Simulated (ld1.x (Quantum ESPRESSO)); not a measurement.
# A TM potential for rubidium, from input to tests

Do these settings give a usable potential? It is generated, then checked for transferability, scattering, ghosts and hardness.

Method: ld1.x (Quantum ESPRESSO) 7.5, PBE, scalar-relativistic.

### Step 1. The design

The settings as typed:

* element: rubidium (Rb, Z = 37)
* type: norm-conserving Troullier–Martins (Kleinman–Bylander form)
* frozen core: [Kr]
* valence charge: 1
* reference configuration: 5s0.75 5p0.25
* partial waves: 5s (bound): rc 3.95 bohr; 5p (bound): rc 3.90 bohr; 4f channel at 0.35 Ry: rc 3.50 bohr; 4d channel at 0.15 Ry: rc 3.20 bohr
* local potential: the d channel
* core correction: not asked for

An earlier all-electron run gives the scale for the radii.

All-electron outer shells of the reference configuration (PBE, scalar-relativistic, ld1.x):

```json
{"shell": "4p", "level (eV)": "-16.33", "outermost node (bohr)": "0.64", "outermost maximum (bohr)": "1.42"}
{"shell": "5s", "level (eV)": "-2.42", "outermost node (bohr)": "1.79", "outermost maximum (bohr)": "4.32"}
{"shell": "5p", "level (eV)": "-0.92", "outermost node (bohr)": "2.20", "outermost maximum (bohr)": "6.21"}
{"shell": "4d", "level (eV)": "-0.17", "outermost node (bohr)": "0.70", "outermost maximum (bohr)": "6.78"}
```

### Step 2. The generation run

The input, Rb.in:

```
 &input
   title='Rb', zed=37., rel=1, dft='PBE', iswitch=3,
   config='[Kr] 4d-2 4f-2 5s0.75 5p0.25',
   nld=4, rlderiv=4.30, eminld=-2.0, emaxld=5.0, deld=0.02
 /
 &inputp
   pseudotype=2, tm=.true., lloc=2,
   nlcc=.false.,
   file_pseudopw='Rb.UPF', file_wfcaegen='ae.wfc', file_wfcncgen='nc.wfc', file_beta='beta', file_chi='chi'
 /
4
5S  1  0   0.75   0.00  3.95  3.95  0.0
5P  2  1   0.25   0.00  3.90  3.90  0.0
4F  4  3  -2.00   0.35  3.50  3.50  0.0
4D  3  2  -2.00   0.15  3.20  3.20  0.0
 &test
   configts(1)='5s0.75 5p0.25'
 /
```

Run with:

```console
ld1.x < Rb.in > Rb.out
```

What the program wrote to Rb.out (without the banner and most projector matrices):

```text
     Program LD1 v.7.5
     --------------------------- All-electron run ----------------------------

     Rb
     scalar relativistic calculation

     atomic number is 37.00
     dft =PBE   lsd =0 sic =0 latt =0  beta=0.20 tr2=1.0E-14
     Exchange-correlation= PBE
                           (   1   4   3   4   0   0   0)
     mesh =1219 r(mesh) = 100.89517 a.u. xmin = -7.00 dx = 0.01250
     1 Ry =  13.60569312 eV, c = 137.03599908

     n l     nl                  e(Ry)          e(Ha)          e(eV)
     1 0     1S 1( 2.00)     -1104.9929      -552.4965    -15034.1949
     2 0     2S 1( 2.00)      -147.6304       -73.8152     -2008.6137
     2 1     2P 1( 6.00)      -130.8732       -65.4366     -1780.6205
     3 0     3S 1( 2.00)       -21.9303       -10.9652      -298.3774
     3 1     3P 1( 6.00)       -16.5557        -8.2779      -225.2520
     4 0     4S 1( 2.00)        -2.3715        -1.1858       -32.2665
     4 1     4P 1( 6.00)        -1.2003        -0.6001       -16.3305
     3 2     3D 1(10.00)        -7.6688        -3.8344      -104.3398
     5 0     5S 1( 0.75)        -0.1777        -0.0889        -2.4181
     5 1     5P 1( 0.25)        -0.0674        -0.0337        -0.9177

     final scf error:  2.8E-15 reached in  35 iterations

     Etot =   -5962.369891 Ry,   -2981.184945 Ha,  -81122.175020 eV

     Ekin =    6106.447219 Ry,    3053.223610 Ha,   83082.446938 eV
     Encl =  -14368.227506 Ry,   -7184.113753 Ha, -195489.694172 eV
     Eh   =    2500.720436 Ry,    1250.360218 Ha,   34024.034837 eV
     Exc  =    -201.310040 Ry,    -100.655020 Ha,   -2738.962623 eV

     normalization and overlap integrals

     s(1S/1S) =  1.000000  <r> =   0.0403  <r2> =    0.0022  r(max) =   0.0264
     s(2S/2S) =  1.000000  <r> =   0.1778  <r2> =    0.0373  r(max) =   0.1498
     s(2P/2P) =  1.000000  <r> =   0.1551  <r2> =    0.0294  r(max) =   0.1196
     s(3S/3S) =  1.000000  <r> =   0.5105  <r2> =    0.2994  r(max) =   0.4500
     s(3P/3P) =  1.000000  <r> =   0.5188  <r2> =    0.3145  r(max) =   0.4444
     s(4S/4S) =  1.000000  <r> =   1.4553  <r2> =    2.4161  r(max) =   1.2543
     s(4P/4P) =  1.000000  <r> =   1.7247  <r2> =    3.4561  r(max) =   1.4213
     s(3D/3D) =  1.000000  <r> =   0.5253  <r2> =    0.3382  r(max) =   0.3922
     s(5S/5S) =  1.000000  <r> =   5.2177  <r2> =   31.3452  r(max) =   4.3236
     s(5P/5P) =  1.000000  <r> =   7.5702  <r2> =   66.2826  r(max) =   6.2126

     ------------------------ End of All-electron run ------------------------

     --------------------- Generating NC pseudopotential ---------------------

      Generating local pot.: lloc=2, matching radius rcloc =   3.2000

      Wfc   5S  rcut= 3.912  Using Troullier-Martins method

      Wfc   5P  rcut= 3.912  Using Troullier-Martins method

      Wfc   4F  rcut= 3.540  Using Troullier-Martins method

     ------------------- End of pseudopotential generation -------------------

     [... the all-electron block is printed once more ...]


     Computing logarithmic derivative in   4.29672
     Computing logarithmic derivative in   4.29672
     Computing the partial wave expansion
     R is outside the sphere for l=    0 j= 0.00
     R is outside the sphere for l=    1 j= 0.00
       no projector for channel:   2
     R is outside the sphere for l=    3 j= 0.00

     ---------------------- Testing the pseudopotential ----------------------

     Rb
     scalar relativistic calculation

     atomic number is 37.00   valence charge is  1.00
     dft =PBE   lsd =0 sic =0 latt =0  beta=0.20 tr2=1.0E-14
     mesh =1219 r(mesh) = 100.89517 xmin = -7.00 dx = 0.01250

     n l     nl             e AE (Ry)        e PS (Ry)    De AE-PS (Ry)
     1 0     5S   1( 0.75)       -0.17773       -0.17773        0.00000
     2 1     5P   1( 0.25)       -0.06745       -0.06745       -0.00000

     eps = 4.0E-15  iter = 14

     Etot =   -5962.369891 Ry,   -2981.184945 Ha,  -81122.175020 eV
     Etotps =    -0.262740 Ry,      -0.131370 Ha,      -3.574758 eV

     Ekin =       0.096587 Ry,       0.048293 Ha,       1.314131 eV
     Encl =      -0.469227 Ry,      -0.234613 Ha,      -6.384153 eV
     Ehrt =       0.156445 Ry,       0.078222 Ha,       2.128543 eV
     Ecxc =      -0.150486 Ry,      -0.075243 Ha,      -2.047462 eV
     Epseu=       0.103941 Ry,       0.051970 Ha,       1.414184 eV

     ---------------------- End of pseudopotential test ----------------------
```

It took 1.2 s on 1 thread of Neoverse-V1, shared host. This counts the later configuration tests of the new file too.

All-electron and pseudo partial waves u(r) = r·R(r), from the program's wave files:

| r (bohr) | 5p AE | 5p PS |
| --- | --- | --- |
| 0.198 | 0.0077 | 0.0020 |
| 0.395 | 0.0730 | 0.0077 |
| 0.593 | 0.0155 | 0.0167 |
| 0.790 | -0.0614 | 0.0279 |
| 0.988 | -0.1142 | 0.0403 |
| 1.185 | -0.1364 | 0.0528 |
| 1.383 | -0.1336 | 0.0647 |
| 1.580 | -0.1133 | 0.0754 |
| 1.778 | -0.0821 | 0.0852 |
| 1.975 | -0.0451 | 0.0943 |
| 2.173 | -0.0053 | 0.1038 |
| 2.370 | 0.0345 | 0.1143 |
| 2.568 | 0.0734 | 0.1271 |
| 2.765 | 0.1103 | 0.1428 |
| 2.963 | 0.1451 | 0.1619 |
| 3.160 | 0.1772 | 0.1842 |
| 3.358 | 0.2069 | 0.2089 |
| 3.555 | 0.2338 | 0.2341 |
| 3.753 | 0.2584 | 0.2584 |
| 3.950 | 0.2806 | 0.2806 |
| 4.148 | 0.3006 | 0.3006 |
| 4.345 | 0.3186 | 0.3186 |
| 4.542 | 0.3346 | 0.3346 |
| 4.740 | 0.3486 | 0.3486 |
| 4.938 | 0.3607 | 0.3607 |
| 5.135 | 0.3708 | 0.3708 |

### Step 3. Transferability test

The input, Rb.test.in:

```
 &input
   title='Rb', zed=37., rel=1, dft='PBE', iswitch=2,
   config='[Kr] 4d-2 4f-2 5s0.75 5p0.25'
 /
 &test
   file_pseudo='Rb.UPF', nconf=4,
   configts(1)='5s0.75 5p0.25',
   configts(2)='5s1 5p0',
   configts(3)='5s0.5 5p0',
   configts(4)='5s0 5p1'
 /
```

Run with:

```console
ld1.x < Rb.test.in > Rb.test.out
```

Rb.test.out, the pseudopotential blocks, each with the warnings that came before it:

```text
     ---------------------- Testing the pseudopotential ----------------------

     Rb
     scalar relativistic calculation

     atomic number is 37.00   valence charge is  1.00
     dft =PBE   lsd =0 sic =0 latt =0  beta=0.20 tr2=1.0E-14
     mesh =1219 r(mesh) = 100.89517 xmin = -7.00 dx = 0.01250

     n l     nl             e AE (Ry)        e PS (Ry)    De AE-PS (Ry)
     1 0     5S   1( 0.75)       -0.17773       -0.17773        0.00000
     2 1     5P   1( 0.25)       -0.06745       -0.06745       -0.00000

     eps = 1.9E-15  iter = 12

     Etot =   -5962.369891 Ry,   -2981.184945 Ha,  -81122.175020 eV
     Etotps =    -0.262740 Ry,      -0.131370 Ha,      -3.574758 eV

     Ekin =       0.096587 Ry,       0.048293 Ha,       1.314131 eV
     Encl =      -0.469227 Ry,      -0.234613 Ha,      -6.384153 eV
     Ehrt =       0.156445 Ry,       0.078222 Ha,       2.128543 eV
     Ecxc =      -0.150486 Ry,      -0.075243 Ha,      -2.047462 eV
     Epseu=       0.103941 Ry,       0.051970 Ha,       1.414184 eV

     ---------------------- End of pseudopotential test ----------------------

     ---------------------- Testing the pseudopotential ----------------------

     Rb
     [...]
     n l     nl             e AE (Ry)        e PS (Ry)    De AE-PS (Ry)
     1 0     5S   1( 1.00)       -0.16400       -0.16536        0.00136
     2 1     5P   1( 0.00)       -0.05503       -0.05386       -0.00118

     eps = 7.8E-15  iter = 13

     Etot =   -5962.397269 Ry,   -2981.198635 Ha,  -81122.547526 eV
     Etotps =    -0.290404 Ry,      -0.145202 Ha,      -3.951150 eV
     dEtot_ae =      -0.027379 Ry
     dEtot_ps =      -0.027664 Ry,   Delta E=       0.000286 Ry

     [...]
     ---------------------- End of pseudopotential test ----------------------

     Warning: n=2, l=1 expected 0 nodes, found 1
     ---------------------- Testing the pseudopotential ----------------------

     Rb
     [...]
     n l     nl             e AE (Ry)        e PS (Ry)    De AE-PS (Ry)
     1 0     5S   1( 0.50)       -0.30291       -0.29812       -0.00480
     2 1     5P   1( 0.00)       -0.16522       -0.16522        0.00000

     eps = 8.4E-15  iter = 35

     Etot =   -5962.281266 Ry,   -2981.140633 Ha,  -81120.969215 eV
     Etotps =    -0.174485 Ry,      -0.087243 Ha,      -2.373990 eV
     dEtot_ae =       0.088625 Ry
     dEtot_ps =       0.088255 Ry,   Delta E=       0.000370 Ry

     [...]
     ---------------------- End of pseudopotential test ----------------------

     ---------------------- Testing the pseudopotential ----------------------

     Rb
     [...]
     n l     nl             e AE (Ry)        e PS (Ry)    De AE-PS (Ry)
     1 0     5S   1( 0.00)       -0.21400       -0.19715       -0.01685  !
     2 1     5P   1( 1.00)       -0.09887       -0.09722       -0.00165

     eps = 2.3E-15  iter = 24

     Etot =   -5962.285541 Ry,   -2981.142770 Ha,  -81121.027377 eV
     Etotps =    -0.182579 Ry,      -0.091289 Ha,      -2.484113 eV
     dEtot_ae =       0.084350 Ry
     dEtot_ps =       0.080161 Ry,   Delta E=       0.004189 Ry

     [...]
     ---------------------- End of pseudopotential test ----------------------
```

The tests as a table, with energies relative to 5s0.75 5p0.25. A star marks tests that logged a warning.

```tsv
valence configuration	charge	ΔE all-electron (eV)	error AE − PS (meV)
5s1 5p0	0	-0.373	+3.9
5s0.5 5p0 *	+0.5	1.206	+5.0
5s0 5p1	0	1.148	+57
```

### Step 4. Logarithmic derivatives

Taken from the files of the generation run. The phase is arctan(r·u′/u) with u = r·R, unwrapped, with energies in Ry. A pole is an energy at which the radial function vanishes at the test radius. The pseudo phase is shifted by a multiple of π to meet the all-electron one at the reference energy. Levels narrower than the energy grid can be missing from the poles. Where the grid stepped over a known ghost or core level, its pole and its step of π were put in at the level's energy. The last column is the largest difference on the grid between −1 and +1 Ry.

| channel | radius (bohr) | reference (Ry) | poles AE | poles PS | window around the reference with phases within 0.05 rad (Ry) | largest difference near zero (rad) |
| --- | --- | --- | --- | --- | --- | --- |
| s | 4.30 | -0.18 | 0.63, 3.82 | -1.33, 0.60, 2.84 | -1.3 to 1.2 | 0.018 |
| p | 4.30 | -0.07 | -1.18, 1.20, 4.53 | -0.09, 1.34, 4.20 | -0.1 to 0.1 | 3.122 |
| d | 4.30 | 0.15 | 0.37, 2.40 | 0.37, 2.51 | below 1.0 | 0.019 |
| f | 4.30 | 0.35 | 1.60, 3.88 | 1.62, 4.18 | below 2.2 | 0.004 |

Phases (rad) along the scan:

| E (Ry) | p AE | p PS | d AE | d PS |
| --- | --- | --- | --- | --- |
| -2.00 | 1.393 | 1.398 | 1.407 | 1.407 |
| -1.52 | 1.353 | 1.370 | 1.383 | 1.383 |
| -1.04 | -1.770 | 1.324 | 1.344 | 1.344 |
| -0.56 | -1.890 | 1.230 | 1.259 | 1.259 |
| -0.08 | -2.229 | -2.224 | 0.756 | 0.758 |
| 0.40 | -4.135 | -3.996 | -1.601 | -1.600 |
| 0.88 | -4.617 | -4.571 | -1.992 | -1.973 |
| 1.36 | -4.748 | -4.717 | -4.056 | -3.948 |
| 1.84 | -4.855 | -4.824 | -4.577 | -4.555 |
| 2.32 | -5.086 | -5.058 | -4.698 | -4.682 |
| 2.80 | -6.941 | -7.207 | -4.776 | -4.756 |
| 3.28 | -7.648 | -7.707 | -4.878 | -4.836 |
| 3.76 | -7.771 | -7.805 | -5.257 | -5.022 |
| 4.24 | -7.828 | -7.858 | -7.419 | -6.795 |
| 4.72 | -7.869 | -7.903 | -7.715 | -7.646 |

### Step 5. Plane-wave convergence, by spherical Bessel functions

A separate test, outside the generator: the pseudo-atom's Hamiltonian at the reference potential is diagonalised in spherical Bessel functions j_l(qr) that vanish at 20 bohr, with q² up to the cutoff.

All-electron valence levels (Ry): 5s -0.1777, 5p -0.0674. The lowest levels of each channel (Ry) by cutoff; the last column sums, over occupied levels, occupation times the distance from the level at 400 Ry. A positive value at high cutoff is not a bound level.

| cutoff (Ry) | s #1 | s #2 | p #1 | p #2 | f #1 | d #1 | Σ f·Δε (mRy) |
| --- | --- | --- | --- | --- | --- | --- | --- |
| 6 | -1.0413 | -0.1781 | -0.0672 | 0.0396 | 0.0688 | -0.0041 | 0.3 |
| 8 | -1.2721 | -0.1784 | -0.0673 | -0.0256 | 0.0688 | -0.0075 | 0.0 |
| 10 | -1.3171 | -0.1784 | -0.0675 | -0.0655 | 0.0688 | -0.0091 | 0.1 |
| 400 | -1.3314 | -0.1784 | -0.0860 | -0.0673 | 0.0688 | -0.0102 | 0.0 |

The sum stays within 10 mRy from 6 Ry or less and within 1 mRy from 6 Ry or less. The sum leaves out empty levels, which can need more. Ghost test: ghost states, bound below the all-electron valence or empty levels of the same l: s at -18.1 eV, p at -1.17 eV.

### Step 6. Results

| quantity | value |
| --- | --- |
| cutoffs for 10 and 1 mRy, occupied levels | 6 Ry or less and 6 Ry or less |
| bound ghosts | s at -18.12 eV, p at -1.17 eV |
| largest test error (AE − PS) | +57 meV, for 5s0 5p1 |
| largest phase difference near zero energy, channels read | 3.122 rad |

**Reading.** It has a bound ghost (s, p), a state that the atom doesn't have, and that rules the file out. By total energies transferability is fair: the largest error is 57 meV on 1.1 eV, for 5s0 5p1. By its cutoff, 6 Ry or less for the looser tolerance, it is soft on the atom at that tolerance. Of the channels read, p scatters worst near zero energy, by up to 3.12 rad. A step near π is an extra or missing state, not a misfit of shape. The pseudo curves have poles with no partner nearby in the atom's: s at -1.33 Ry, p at -0.09 Ry.
